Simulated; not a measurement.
# Tl2TeO3: a trial structure relaxed

Where does this trial cell of Tl2TeO3 go when cell and atoms are let free?

Method: DFT PBE, scalar-relativistic, plane waves, PAW.

## Step 1: The starting structure

The structure is hexagonal, space group P6/mmm (No. 191). Conventional cell: a = 6.111 Å, b = 6.111 Å, c = 3.689 Å, α = 90.00°, β = 90.00°, γ = 120.00°. Tl (site symmetry -6m2) has 6 O at 2.55 Å and 3 Tl at 3.53 Å and 3 Te at 3.53 Å as nearest neighbours. Te (site symmetry 6/mmm) is surrounded by 6 Tl at 3.53 Å and 12 O at 3.57 Å. O (site symmetry mmm) has 4 Tl at 2.55 Å as nearest neighbours.

As a file:

```cif
data_structure
_symmetry_space_group_name_H-M 'P6/mmm'
_symmetry_Int_Tables_number 191
_cell_length_a 6.1110
_cell_length_b 6.1110
_cell_length_c 3.6887
_cell_angle_alpha 90.000
_cell_angle_beta 90.000
_cell_angle_gamma 120.000
_cell_volume 119.30
loop_
_atom_site_label
_atom_site_type_symbol
_atom_site_symmetry_multiplicity
_atom_site_Wyckoff_symbol
_atom_site_fract_x
_atom_site_fract_y
_atom_site_fract_z
_atom_site_occupancy
Tl1 Tl 2 c 0.33333 0.66667 0.00000 1
Te1 Te 1 a 0.00000 0.00000 0.00000 1
O1 O 3 g 0.50000 0.00000 0.50000 1
```

Recipe of the guess: species swapped into a database cell of YCo3B2 (P6/mmm, No. 191), with Te on the Y sites, O on the Co sites and Tl on the B sites. Its size is a rough estimate.

## Step 2: Probe: one point on a coarse mesh

Contents of input.yaml:

```yaml
crystal:
  lattice:
    - [6.11102417, 0.0, 0.0]
    - [-3.05551208, 5.29230217, 0.0]
    - [0.0, 0.0, 3.68871287]
  atoms:
    - { symbol: Tl, position: [0.33333333, 0.66666667, 0.0] }
    - { symbol: Tl, position: [0.66666667, 0.33333333, 0.0] }
    - { symbol: Te, position: [0.0, 0.0, 0.0] }
    - { symbol: O, position: [0.5, 0.0, 0.5] }
    - { symbol: O, position: [0.5, 0.5, 0.5] }
    - { symbol: O, position: [0.0, 0.5, 0.5] }
basis:
  ecutwfc: 420
kpoints:
  mp_grid: { grid: [3, 3, 6] }
hamiltonian:
  xc: pbe
scf:
  occupations: { method: gaussian, width: 0.1 }
  lower_state_search: "off"
output:
  forces: true
  stress: true
  eigenvalues: true
```

Command:

```sh
$ dft run input.yaml --threads 1 --pin off --max-ram 2048MiB --backend cpu --events-out ev --progress --plain --runs-dir out
```

Log, cut to the lines that bear on the results:

```text
Warning: RAYON_NUM_THREADS=1 ignored (pool sized by the plan → 1); use --threads N
[...]
Pseudopotentials: kind: paw
Pseudopotential: Tl, paw, valence charge 13, recommended cutoff 420 eV (normal), Tl.paw
Pseudopotential: Te, paw, valence charge 16, recommended cutoff 420 eV (normal), Te.paw
Pseudopotential: O, paw, valence charge 6, recommended cutoff 420 eV (normal), O.paw
Functional definition: PBE
[...]
Crystal: 6 atoms, lattice volume = 119.298 Å³
Basis set: ecut = 420 eV, 2323 PW (Γ), exchange–correlation on 90×90×50 points (8 copies of the dense FFT grid, shifted against one another)
Bands: 36, of which v1, the nominal top of the filled ones, is band 30 counted from 1 (29 counted from 0)
Symmetry: 24 space group operations
[...]
SCF converged after 8 iterations
Free energy (F): -31561.887692 eV
[...]
E sigma→0 (E₀):  -31561.869384 eV
Entropy (-TS):   -0.036615 eV (-6.102 meV/atom)
Fermi energy:    6.945594 eV
[...]
--- Forces (eV/Å), atoms counted from 1 ---
  atom   1  Tl    -0.00000000     0.00000000     0.00000000
  atom   2  Tl     0.00000000    -0.00000000     0.00000000
  atom   3  Te     0.00000000    -0.00000000     0.00000000
  atom   4  O      0.00000000     0.00000000     0.00000000
  atom   5  O     -0.00000000     0.00000000     0.00000000
  atom   6  O      0.00000000     0.00000000     0.00000000
[...]
--- Stress (GPa, compression-positive) ---
       -2.563133      -0.000000       0.000000
       -0.000000      -2.563133       0.000000
        0.000000       0.000000     -24.418039
  P = ⅓ Tr σ = -9.8481 GPa (-98.481 kbar)
--- Band table (eV; the first three rows and the last of 12) ---
[...]
```

Wall time 3.6 s (1 thread of Intel Xeon Platinum 8488C (Sapphire Rapids), shared host); peak memory 0.48 GiB.

From the probe: pressure -9.8 GPa, largest force 0.00 eV/Å, gap on this mesh none (metal). A guess like this is first relaxed loosely on the coarse mesh.

(Continued in part 2 of 3.)
